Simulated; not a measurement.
# AgOs2: a trial structure relaxed, part 2 of 4

Where does AgOs2 go from the start given, 2H molybdenite type (P6_3/mmc, No. 194)?

DFT PBE, scalar-relativistic, plane waves, PAW.

## (3) Rough relaxation on the coarse mesh

File input.yaml:

```yaml
crystal:
  lattice:
    - [2.9530890479, 0.0, 0.0]
    - [-1.4765445239, 2.5574501351, 0.0]
    - [0.0, 0.0, 11.4863054247]
  atoms:
    - { symbol: Ag, position: [0.3333333333, 0.6666666667, 0.25] }
    - { symbol: Ag, position: [0.6666666667, 0.3333333333, 0.75] }
    - { symbol: Os, position: [0.3333333333, 0.6666666667, 0.6275] }
    - { symbol: Os, position: [0.6666666667, 0.3333333333, 0.1275] }
    - { symbol: Os, position: [0.3333333333, 0.6666666667, 0.8725] }
    - { symbol: Os, position: [0.6666666667, 0.3333333333, 0.3725] }
basis:
  ecutwfc: 420
kpoints:
  mp_grid: { grid: [6, 6, 2] }
hamiltonian:
  xc: pbe
scf:
  occupations: { method: gaussian, width: 0.1 }
  lower_state_search: "off"
output:
  forces: true
  stress: true
  eigenvalues: true
relax:
  adjacent_minimum: "off"
  f_tol: 0.04
  max_steps: 70
  cell: { stress_tol: 0.4 }
```

On the command line:

```sh
> dft run input.yaml --threads 1 --pin off --max-ram 2560MiB --backend cpu --events-out ev --progress --plain --runs-dir out
```

Log:

```text
Warning: RAYON_NUM_THREADS=1 ignored (pool sized by the plan → 1); use --threads N
Engine: dft, aarch64-unknown-linux-gnu
Pseudopotentials: kind: paw
Pseudopotential: Ag, paw, valence charge 19, recommended cutoff 420 eV (normal), Ag.paw
Pseudopotential: Os, paw, valence charge 16, recommended cutoff 420 eV (normal), Os.paw
Functional definition: PBE
  parameter kappa = 0.804
  parameter beta = 0.06672455060314922
  exchange = pbe_x(kappa = kappa, mu = beta*pi^2/3)
  correlation = pbe_c(beta = beta)
Crystal: 6 atoms, lattice volume = 86.749 Å³
Basis set: ecut = 420 eV, 1671 PW (Γ), exchange–correlation on 40×40×160 points (8 copies of the dense FFT grid, shifted against one another)
Bands: 62, of which v1, the nominal top of the filled ones, is band 51 counted from 1 (50 counted from 0)
Symmetry: 24 space group operations
Space group: P63/mmc (ITA 194), of the structure as read, at distance tolerance 4.4e-5 Å
k-points: 14 of 72
Non-local potential: Ag, projectors of the file, l = 0: 3, l = 1: 2, l = 2: 2, l = 3: 1
Non-local potential: Os, projectors of the file, l = 0: 3, l = 1: 2, l = 2: 2, l = 3: 1
PAW form: soft (Blöchl's): semilocal exchange-correlation on the pseudo side does not see the compensation charge
PAW one-centre angular grid: Ag, 590 points (default); XC on 64 Gauss nodes
PAW one-centre angular grid: Os, 590 points (default); XC on 64 Gauss nodes
Initial density: superposition of atomic densities (neutral atoms: chi_scale 0, normalization atom), corrected by the library's trained network
Initial wavefunctions: pseudopotential atomic-orbital guess
Functional: x = pbe(κ = 0.804, μ = 0.2195149727645171), c = pbe(β = 0.06672455060314922)
SCF iter   1: F=—  HF=-60691.828679 eV  |F-HF|=—  |Δ(HF+E_count)|=         —  Δρ=1.49e-2  dr2=4.04e-1  ethr=1.77e-3  ⟨swp⟩=6.6  Hψ=3206  notcnv=0  defer=5
preconditioner: auto → Kerker (q_TF=auto, 2.803 Å⁻¹)  [metal: Δε(μ)=0.061 eV  Ē_g=8.688 eV  σ=0.100 eV  W_gap=0.32  n_scr=40 (ndim 8)  ℏωp=29.3 eV  f_vac=0.000  D(μ)=5.72/eV (n_scr^D=66)]
SCF iter   2: F=—  HF=-60691.793317 eV  |F-HF|=—  |Δ(HF+E_count)|=   3.54e-2  Δρ=8.86e-3  dr2=1.94e-1  ethr=3.96e-4  ⟨swp⟩=1.0  Hψ=1008  notcnv=0  defer=6
SCF iter   3: F=—  HF=-60691.758190 eV  |F-HF|=—  |Δ(HF+E_count)|=   3.51e-2  Δρ=1.75e-3  dr2=1.01e-2  ethr=1.90e-4  ⟨swp⟩=2.0  Hψ=1127  notcnv=0  defer=6
SCF iter   4: F=—  HF=-60691.756406 eV  |F-HF|=—  |Δ(HF+E_count)|=   1.78e-3  Δρ=8.91e-4  dr2=6.35e-4  ethr=9.88e-6  ⟨swp⟩=2.0  Hψ=1067  notcnv=0  defer=6
SCF iter   5: F=—  HF=-60691.756380 eV  |F-HF|=—  |Δ(HF+E_count)|=   2.58e-5  Δρ=1.57e-4  dr2=2.21e-5  ethr=6.23e-7  ⟨swp⟩=2.2  Hψ=1170  notcnv=0  defer=6
SCF iter   6: F=—  HF=-60691.756361 eV  |F-HF|=—  |Δ(HF+E_count)|=   1.89e-5  Δρ=3.33e-5  dr2=1.15e-6  ethr=2.16e-8  ⟨swp⟩=2.0  Hψ=1114  notcnv=0  defer=14
SCF iter   7: F=-60691.756362 eV  HF=-60691.756362 eV  |F-HF|=1.75e-9  |Δ(HF+E_count)|=   2.33e-7  Δρ=8.94e-6  dr2=6.95e-8  ethr=9.80e-11  ⟨swp⟩=10.6  Hψ=3567  notcnv=0
SCF 1 converged in 7 iterations: F = -60691.756362 eV  dr2 = 6.95e-8
relax step   1: F+E_penalty+E_count = -60691.75636171 eV  Δ(F+E_penalty+E_count) = +0.000e0 eV  max|allowed force component| = 1.729e1 eV/Å  Δτ_max = 0.0000 Å  P = +122.272 GPa  Ω = 86.749 Å³  (7 SCF iters, dr2 threshold 1.00e-7 eV, accepted)
Crystal: 6 atoms, lattice volume = 96.039 Å³
Basis set: ecut = 420 eV, 1863 PW (Γ), exchange–correlation on 40×40×160 points (8 copies of the dense FFT grid, shifted against one another)
Initial density: handed on by an earlier stage of this run
Initial wavefunctions: those handed on with the density
iter 1 solved again at ethr=1.08e-3 eV; its pass at ethr=3.10e-3 eV (dr2=1.10e0 eV) is discarded
SCF iter   1: F=—  HF=-60705.758657 eV  |F-HF|=—  |Δ(HF+E_count)|=         —  Δρ=3.17e-2  dr2=1.11e0  ethr=1.08e-3  ⟨swp⟩=1.2  Hψ=3655  notcnv=0
preconditioner: auto → Kerker (q_TF=auto, 2.756 Å⁻¹)  [metal: Δε(μ)=0.054 eV  Ē_g=7.311 eV  σ=0.100 eV  W_gap=0.29  n_scr=40 (ndim 8)  ℏωp=27.8 eV  f_vac=0.000  D(μ)=4.27/eV (n_scr^D=40)]
SCF iter   2: F=—  HF=-60705.565674 eV  |F-HF|=—  |Δ(HF+E_count)|=   1.93e-1  Δρ=1.52e-2  dr2=2.59e-1  ethr=1.08e-3  ⟨swp⟩=2.0  Hψ=1017  notcnv=0
SCF iter   3: F=—  HF=-60705.505378 eV  |F-HF|=—  |Δ(HF+E_count)|=   6.03e-2  Δρ=3.07e-3  dr2=1.71e-2  ethr=2.54e-4  ⟨swp⟩=2.4  Hψ=1313  notcnv=0  defer=4
SCF iter   4: F=—  HF=-60705.502465 eV  |F-HF|=—  |Δ(HF+E_count)|=   2.91e-3  Δρ=8.82e-4  dr2=1.86e-3  ethr=1.68e-5  ⟨swp⟩=2.0  Hψ=1139  notcnv=0  defer=4
SCF iter   5: F=—  HF=-60705.502215 eV  |F-HF|=—  |Δ(HF+E_count)|=   2.50e-4  Δρ=2.47e-4  dr2=8.09e-5  ethr=1.82e-6  ⟨swp⟩=2.0  Hψ=1022  notcnv=0  defer=4
SCF iter   6: F=—  HF=-60705.502147 eV  |F-HF|=—  |Δ(HF+E_count)|=   6.79e-5  Δρ=5.58e-5  dr2=6.37e-6  ethr=7.93e-8  ⟨swp⟩=2.0  Hψ=1182  notcnv=0  defer=4
SCF iter   7: F=-60705.502146 eV  HF=-60705.502146 eV  |F-HF|=1.04e-7  |Δ(HF+E_count)|=   5.60e-7  Δρ=1.65e-5  dr2=3.09e-7  ethr=5.88e-10  ⟨swp⟩=8.4  Hψ=3349  notcnv=0
SCF 2 converged in 7 iterations: F = -60705.502146 eV  dr2 = 3.09e-7
relax step   2: F+E_penalty+E_count = -60705.50214623 eV  Δ(F+E_penalty+E_count) = -1.375e1 eV  max|allowed force component| = 8.686e0 eV/Å  Δτ_max = 0.1949 Å  P = +22.655 GPa  Ω = 96.039 Å³  energy of the carried Pulay correction = -5.317e-3 eV  (7 SCF iters, dr2 threshold 6.00e-7 eV, accepted)
Crystal: 6 atoms, lattice volume = 93.190 Å³
Basis set: ecut = 420 eV, 1769 PW (Γ), exchange–correlation on 40×40×160 points (8 copies of the dense FFT grid, shifted against one another)
iter 1 solved again at ethr=3.74e-4 eV; its pass at ethr=3.10e-3 eV (dr2=3.82e-1 eV) is discarded
SCF iter   1: F=—  HF=-60711.915815 eV  |F-HF|=—  |Δ(HF+E_count)|=         —  Δρ=1.83e-2  dr2=3.80e-1  ethr=3.74e-4  ⟨swp⟩=1.2  Hψ=3638  notcnv=0
preconditioner: auto → Resta (q_TF=auto, 2.770 Å⁻¹)  ε∞=16.0  [insulator: Δε(μ)=0.139 eV  Ē_g=7.310 eV  σ=0.100 eV  W_gap=0.63  n_scr=40 (ndim 8)  ℏωp=28.3 eV  f_vac=0.000  D(μ)=4.93/eV (n_scr^D=52)  ε∞_Penn≈16.0]
SCF iter   2: F=—  HF=-60711.841926 eV  |F-HF|=—  |Δ(HF+E_count)|=   7.39e-2  Δρ=8.84e-3  dr2=1.12e-1  ethr=3.73e-4  ⟨swp⟩=2.3  Hψ=1182  notcnv=0
SCF iter   3: F=—  HF=-60711.815953 eV  |F-HF|=—  |Δ(HF+E_count)|=   2.60e-2  Δρ=1.54e-3  dr2=4.67e-3  ethr=1.10e-4  ⟨swp⟩=2.0  Hψ=1130  notcnv=0
SCF iter   4: F=—  HF=-60711.815191 eV  |F-HF|=—  |Δ(HF+E_count)|=   7.61e-4  Δρ=4.27e-4  dr2=2.19e-4  ethr=4.57e-6  ⟨swp⟩=2.0  Hψ=1183  notcnv=0
SCF iter   5: F=—  HF=-60711.815128 eV  |F-HF|=—  |Δ(HF+E_count)|=   6.32e-5  Δρ=9.00e-5  dr2=4.38e-6  ethr=2.14e-7  ⟨swp⟩=2.1  Hψ=1104  notcnv=0
SCF iter   6: F=-60711.815128 eV  HF=-60711.815128 eV  |F-HF|=1.96e-8  |Δ(HF+E_count)|=   4.12e-7  Δρ=1.40e-5  dr2=1.26e-7  ethr=5.88e-10  ⟨swp⟩=6.6  Hψ=3275  notcnv=0
SCF 3 converged in 6 iterations: F = -60711.815128 eV  dr2 = 1.26e-7
relax step   3: F+E_penalty+E_count = -60711.81512849 eV  Δ(F+E_penalty+E_count) = -6.313e0 eV  max|allowed force component| = 6.198e0 eV/Å  Δτ_max = 0.1947 Å  P = +3.162 GPa  Ω = 93.190 Å³  energy of the carried Pulay correction = -3.744e-3 eV  (6 SCF iters, dr2 threshold 6.00e-7 eV, accepted)
[... from here on, the SCF cycles and remarks between the steps are left out ...]
relax step   4: F+E_penalty+E_count = -60715.31696055 eV  Δ(F+E_penalty+E_count) = -3.502e0 eV  max|allowed force component| = 1.476e-1 eV/Å  Δτ_max = 0.1949 Å  P = +12.454 GPa  Ω = 89.091 Å³  energy of the carried Pulay correction = -1.393e-3 eV  (7 SCF iters, dr2 threshold 6.00e-7 eV, accepted)
relax step   5: F+E_penalty+E_count = -60716.21114279 eV  Δ(F+E_penalty+E_count) = -8.942e-1 eV  max|allowed force component| = 1.226e-2 eV/Å  Δτ_max = 0.0140 Å  P = +3.974 GPa  Ω = 90.852 Å³  energy of the carried Pulay correction = -2.416e-3 eV  (6 SCF iters, dr2 threshold 6.00e-7 eV, accepted)
relax step   6: F+E_penalty+E_count = -60716.67644689 eV  Δ(F+E_penalty+E_count) = -4.653e-1 eV  max|allowed force component| = 6.652e-1 eV/Å  Δτ_max = 0.0213 Å  P = +2.702 GPa  Ω = 91.264 Å³  energy of the carried Pulay correction = -2.653e-3 eV  (7 SCF iters, dr2 threshold 6.00e-7 eV, accepted)
relax step   7: F+E_penalty+E_count = -60716.78995732 eV  Δ(F+E_penalty+E_count) = -1.135e-1 eV  max|allowed force component| = 1.858e-1 eV/Å  Δτ_max = 0.0095 Å  P = +0.960 GPa  Ω = 91.086 Å³  energy of the carried Pulay correction = -2.551e-3 eV  (6 SCF iters, dr2 threshold 6.00e-7 eV, accepted)
relax step   8: F+E_penalty+E_count = -60716.81610748 eV  Δ(F+E_penalty+E_count) = -2.615e-2 eV  max|allowed force component| = 1.001e-1 eV/Å  Δτ_max = 0.0028 Å  P = -0.889 GPa  Ω = 91.858 Å³  energy of the carried Pulay correction = -2.992e-3 eV  (6 SCF iters, dr2 threshold 6.00e-7 eV, accepted)
relax step   9: F+E_penalty+E_count = -60716.82092114 eV  Δ(F+E_penalty+E_count) = -4.814e-3 eV  max|allowed force component| = 9.544e-3 eV/Å  Δτ_max = 0.0018 Å  P = +0.067 GPa  Ω = 91.464 Å³  energy of the carried Pulay correction = -2.768e-3 eV  (6 SCF iters, dr2 threshold 6.00e-7 eV, accepted)
relax step  10: F+E_penalty+E_count = -60716.90069627 eV  Δ(F+E_penalty+E_count) = -7.978e-2 eV  max|allowed force component| = 9.319e-4 eV/Å  Δτ_max = 0.0000 Å  P = +1.664 GPa  Ω = 91.464 Å³  stress off target by 4.23e0 GPa  SCF on the basis re-selected at this cell (its energy is not comparable with the rows above)  (6 SCF iters)
relax step  11: F+E_penalty+E_count = -60716.91412392 eV  Δ(F+E_penalty+E_count) = -1.343e-2 eV  max|allowed force component| = 8.587e-2 eV/Å  Δτ_max = 0.0029 Å  P = +0.260 GPa  Ω = 92.079 Å³  energy of the carried Pulay correction = -3.030e-4 eV  (6 SCF iters, dr2 threshold 6.00e-7 eV, accepted)
relax step  12: F+E_penalty+E_count = -60716.91585278 eV  Δ(F+E_penalty+E_count) = -1.729e-3 eV  max|allowed force component| = 2.323e-2 eV/Å  Δτ_max = 0.0051 Å  P = +0.033 GPa  Ω = 92.377 Å³  energy of the carried Pulay correction = -4.553e-4 eV  (6 SCF iters, dr2 threshold 6.00e-7 eV, accepted)
iter 1 solved again at ethr=1.89e-7 eV; its pass at ethr=3.10e-3 eV (dr2=1.93e-4 eV) is discarded
SCF iter   1: F=—  HF=-60716.916286 eV  |F-HF|=—  |Δ(HF+E_count)|=         —  Δρ=1.31e-4  dr2=5.62e-7  ethr=1.89e-7  ⟨swp⟩=3.0  Hψ=4842  notcnv=0
preconditioner: auto → Kerker (q_TF=auto, 2.774 Å⁻¹)  [metal: Δε(μ)=0.055 eV  Ē_g=7.323 eV  σ=0.100 eV  W_gap=0.30  n_scr=42 (ndim 8)  ℏωp=28.4 eV  f_vac=0.000  D(μ)=7.40/eV (n_scr^D=94)]
SCF iter   2: F=—  HF=-60716.916268 eV  |F-HF|=—  |Δ(HF+E_count)|=   1.79e-5  Δρ=6.66e-5  dr2=1.48e-7  ethr=5.51e-10  ⟨swp⟩=2.1  Hψ=1176  notcnv=0
iter 3 did not close the SCF: its close was put off for the readings that it lacked (scf_convergence_deferred on its scf_iter line)
SCF iter   3: F=-60716.916277 eV  HF=-60716.916277 eV  |F-HF|=3.89e-9  |Δ(HF+E_count)|=   8.37e-6  Δρ=2.09e-6  dr2=1.32e-9  ethr=1.46e-10  ⟨swp⟩=2.1  Hψ=1543  notcnv=0
iter 4 did not close the SCF: its close was put off for the readings that it lacked (scf_convergence_deferred on its scf_iter line)
SCF iter   4: F=-60716.916277 eV  HF=-60716.916277 eV  |F-HF|=2.33e-10  |Δ(HF+E_count)|=   4.48e-9  Δρ=4.57e-7  dr2=4.16e-10  ethr=1.29e-12  ⟨swp⟩=2.3  Hψ=1578  notcnv=0
iter 5 did not close the SCF: its close was put off for the readings that it lacked (scf_convergence_deferred on its scf_iter line)
SCF iter   5: F=-60716.916277 eV  HF=-60716.916277 eV  |F-HF|=7.28e-11  |Δ(HF+E_count)|=  1.02e-10  Δρ=8.59e-8  dr2=3.80e-11  ethr=1.00e-12  ⟨swp⟩=1.0  Hψ=868  notcnv=0
SCF iter   6: F=-60716.916277 eV  HF=-60716.916277 eV  |F-HF|=0.00e0  |Δ(HF+E_count)|=  2.91e-11  Δρ=3.53e-8  dr2=2.68e-12  ethr=1.00e-12  ⟨swp⟩=1.2  Hψ=1796  notcnv=0
SCF 13 converged in 6 iterations: F = -60716.916277 eV  dr2 = 2.68e-12
relax step  13: F+E_penalty+E_count = -60716.91627684 eV  Δ(F+E_penalty+E_count) = -4.241e-4 eV  max|allowed force component| = 2.317e-2 eV/Å  Δτ_max = 0.0000 Å  P = +0.021 GPa  Ω = 92.377 Å³  stress off target by 8.05e-2 GPa  SCF on the basis re-selected at this cell (its energy is not comparable with the rows above)  (6 SCF iters)
basis re-selected at this cell: Δ(F+E_penalty+E_count) = -4.241e-4 eV, ΔP = -0.012 GPa vs the last step (what re-selecting the basis moved, of the pressure what is left beyond the Pulay correction that the steps carried, after the strain that the cell walked since its last selection, with what the two solves' SCF thresholds leave and, on support functions, any second-order correction that the steps lacked; it is no measure of the basis error at this ecutwfc). This SCF's stress stands 8.05e-2 GPa from its target on what of the cell is left free (relax.cell.stress_tol is 4.00e-1 GPa) and its largest allowed force component is 2.32e-2 eV/Å (relax.f_tol is 4.00e-2 eV/Å): within both
SCF converged after 6 iterations
Free energy (F): -60716.916277 eV
Harris-Foulkes:  -60716.916277 eV  (|F-HF|=0.00e0)
Internal energy: -60716.879275 eV  (E = F + TS)
E sigma→0 (E₀):  -60716.897776 eV
Entropy (-TS):   -0.037001 eV (-6.167 meV/atom)
Fermi energy:    21.949054 eV
--- Per-component energies (eV) ---
  E_band       = -796.967228
  E_kinetic    = 3299.197176
  E_local      = -7772.196694  (includes V_loc(G=0)·N_el)
  E_nonlocal   = 149.725160
  E_hartree    = 3393.689897
  E_xc         = -1435.514527
  E_vxc        = -1604.682388  (∫ρ·V_xc dr)
  E_paw        = -43848.396070  (= ΣΔE_a)
  E_vpaw       = -1656.390573  (= ΣTr[D̂ρ^β])
  E_aug_tail   = 0.000362  (compensation charges beyond the density's cutoff)
  E_ewald      = -14503.384579
  E_smearing   = -0.037001  (= −TS)
  E_closure    = -0.000000  (closes the sum)
  Σ components = -60716.916277   (vs F -60716.916277, Δ=0.00e0)
--- Forces (eV/Å), atoms counted from 1 ---
  atom   1  Ag    -0.00000000     0.00000000    -0.00000000
  atom   2  Ag     0.00000000    -0.00000000     0.00000000
  atom   3  Os    -0.00000000     0.00000000     0.02316669
  atom   4  Os     0.00000000    -0.00000000     0.02316669
  atom   5  Os    -0.00000000     0.00000000    -0.02316669
  atom   6  Os     0.00000000    -0.00000000    -0.02316669
  max |Σ_I F_I| component: 1.39e-17 eV/Å
--- Stress (GPa, compression-positive) ---
       -0.009261       0.000000       0.000000
        0.000000      -0.009261       0.000000
        0.000000      -0.000000       0.080536
  P = ⅓ Tr σ = 0.0207 GPa (0.207 kbar)
--- Band table (eV; the first three rows and the last of 14) ---
  k-point 0: bands = ["-70.0709", "-70.0709", "-64.4766", "-64.4766", "-64.3922", "-64.3922", "-33.5606", "-33.5605", "-33.4260", "-33.4260", "-33.4260", "-33.4260", "-24.2583", "-24.2567", "-23.5871", "-23.5871", "-23.5871", "-23.5871", "-23.5282", "-23.5264", "-23.4534", "-23.4534", "-23.4533", "-23.4533", "12.1796", "12.5993", "14.0033", "14.5429", "15.0766", "15.2560", "16.9381", "17.2362", "17.2362", "17.2513", "17.2513", "17.5344", "18.2526", "18.2526", "18.3662", "18.3662", "18.8220", "19.1029", "19.1029", "19.1195", "19.3243", "19.3243", "19.3580", "19.3580", "19.3667", "19.3667", "20.0397", "21.6093", "21.7943", "21.7943", "21.9030", "21.9030", "23.5270", "23.5270", "23.5540", "23.5540", "27.3247", "30.1466"]
  k-point 1: bands = ["-70.0709", "-70.0709", "-64.4766", "-64.4766", "-64.3922", "-64.3922", "-33.5605", "-33.5605", "-33.4260", "-33.4260", "-33.4260", "-33.4260", "-24.2575", "-24.2575", "-23.5871", "-23.5871", "-23.5871", "-23.5871", "-23.5273", "-23.5273", "-23.4533", "-23.4533", "-23.4533", "-23.4533", "12.3566", "12.3566", "14.3241", "14.3241", "15.1568", "15.1568", "17.1275", "17.1275", "17.2437", "17.2437", "17.2437", "17.2437", "18.3040", "18.3040", "18.3040", "18.3040", "19.0662", "19.0662", "19.2103", "19.2103", "19.2103", "19.2103", "19.3701", "19.3701", "19.3701", "19.3701", "20.7656", "20.7656", "21.8496", "21.8496", "21.8496", "21.8496", "23.5406", "23.5406", "23.5406", "23.5406", "28.5706", "28.5706"]
  k-point 2: bands = ["-70.0655", "-70.0655", "-64.4594", "-64.4594", "-64.3849", "-64.3849", "-33.5541", "-33.5541", "-33.4775", "-33.4775", "-33.4388", "-33.4388", "-24.2164", "-24.2154", "-23.8014", "-23.8008", "-23.6391", "-23.6391", "-23.6032", "-23.6029", "-23.4968", "-23.4960", "-23.4815", "-23.4815", "13.1697", "13.5578", "14.8465", "15.4857", "15.6970", "15.9033", "16.9707", "17.0141", "17.0501", "17.0739", "17.3104", "17.5962", "17.6949", "17.7123", "18.1501", "18.2284", "18.2549", "18.5478", "18.7038", "19.0069", "19.6054", "19.6607", "19.7225", "19.7395", "19.7552", "20.0544", "20.1778", "20.8059", "21.3470", "21.6973", "21.8639", "22.3593", "23.6432", "23.6704", "24.1621", "26.0125", "27.6221", "31.2735"]
  k-point 13: bands = ["-70.0468", "-70.0468", "-64.3790", "-64.3790", "-64.3790", "-64.3790", "-33.5703", "-33.5703", "-33.5695", "-33.5695", "-33.5314", "-33.5314", "-24.1406", "-24.1406", "-24.1401", "-24.1401", "-24.1105", "-24.1105", "-23.8460", "-23.8460", "-23.6335", "-23.6335", "-23.6331", "-23.6331", "16.1382", "16.1382", "16.3561", "16.3561", "16.6511", "16.6511", "16.9261", "16.9261", "16.9275", "16.9275", "17.1603", "17.1603", "17.6546", "17.6546", "17.7393", "17.7393", "18.8843", "18.8843", "19.0799", "19.0799", "19.9671", "19.9671", "20.1703", "20.1703", "22.2608", "22.2608", "22.7314", "22.7314", "23.1727", "23.1727", "26.5811", "26.5811", "27.4077", "27.4077", "27.8528", "27.8528", "28.9666", "28.9666"]
--- Relaxed structure (11 steps of the walk, 11 accepted, 2 SCFs on fresh bases) ---
  F+E_penalty+E_count = -60716.91627684 eV   max|allowed force component| = 2.317e-2 eV/Å   (the final SCF, on the basis selected at the relaxed cell)
  cell:  # Å, volume = 92.3767 Å³
    - [2.7667528194715856, -2.704614251736745e-11, 0.0]
    - [-1.3833764097123706, 2.3960782276681374, 0.0]
    - [0.0, 0.0, 13.934492175625278]
  atoms:
    - { symbol: Ag, position: [0.3333333333333333, 0.6666666666666665, 0.25] }
    - { symbol: Ag, position: [0.6666666666666665, 0.3333333333333332, 0.75] }
    - { symbol: Os, position: [0.3333333333333333, 0.6666666666666665, 0.5735765667685983] }
    - { symbol: Os, position: [0.6666666666666665, 0.3333333333333332, 0.07357656676859836] }
    - { symbol: Os, position: [0.3333333333333333, 0.6666666666666665, 0.9264234332314017] }
    - { symbol: Os, position: [0.6666666666666665, 0.3333333333333332, 0.42642343323140164] }
```

Run time: 50 s. Hardware: 1 thread of Arm Neoverse V2, shared host; peak memory 0.39 GiB.

Relaxation path:

| step | energy from step 1 (eV/cell) | largest force component (eV/Å) | pressure (GPa) | volume (Å³) |
| --- | --- | --- | --- | --- |
| 1 | 0.0000 | 17.2917 | 122.27 | 86.75 |
| 2 | -13.7458 | 8.6860 | 22.65 | 96.04 |
| 3 | -20.0588 | 6.1977 | 3.16 | 93.19 |
| 4 | -23.5606 | 0.1476 | 12.45 | 89.09 |
| 5 | -24.4548 | 0.0123 | 3.97 | 90.85 |
| 6 | -24.9201 | 0.6652 | 2.70 | 91.26 |
| 7 | -25.0336 | 0.1858 | 0.96 | 91.09 |
| 8 | -25.0597 | 0.1001 | -0.89 | 91.86 |
| 9 | -25.0646 | 0.0095 | 0.07 | 91.46 |
| 10 | -25.1443 | 0.0009 | 1.66 | 91.46 |
| 11 | -25.1578 | 0.0859 | 0.26 | 92.08 |
| 12 | -25.1595 | 0.0232 | 0.03 | 92.38 |
| 13 | -25.1599 | 0.0232 | 0.02 | 92.38 |

Step 1 is the start. Steps 10, 13 each repeat the geometry before them on a plane-wave basis chosen anew, so the energy can jump there without any move.

|  | before | after | change |
| --- | --- | --- | --- |
| a (Å) | 2.953 | 2.767 | -6.3 % |
| b (Å) | 2.953 | 2.767 | -6.3 % |
| c (Å) | 11.486 | 13.934 | +21.3 % |
| volume (Å³/atom) | 14.46 | 15.40 | +6.5 % |
| shortest distance (Å) | 2.211 | 2.599 | +17.6 % |
| space group (0.01 Å) | P6_3/mmc | P6_3/mmc | same |

The run keeps the 24 symmetry operations of the start, so it could not have lowered the symmetry.

(Part 2 of 4 ends here.)
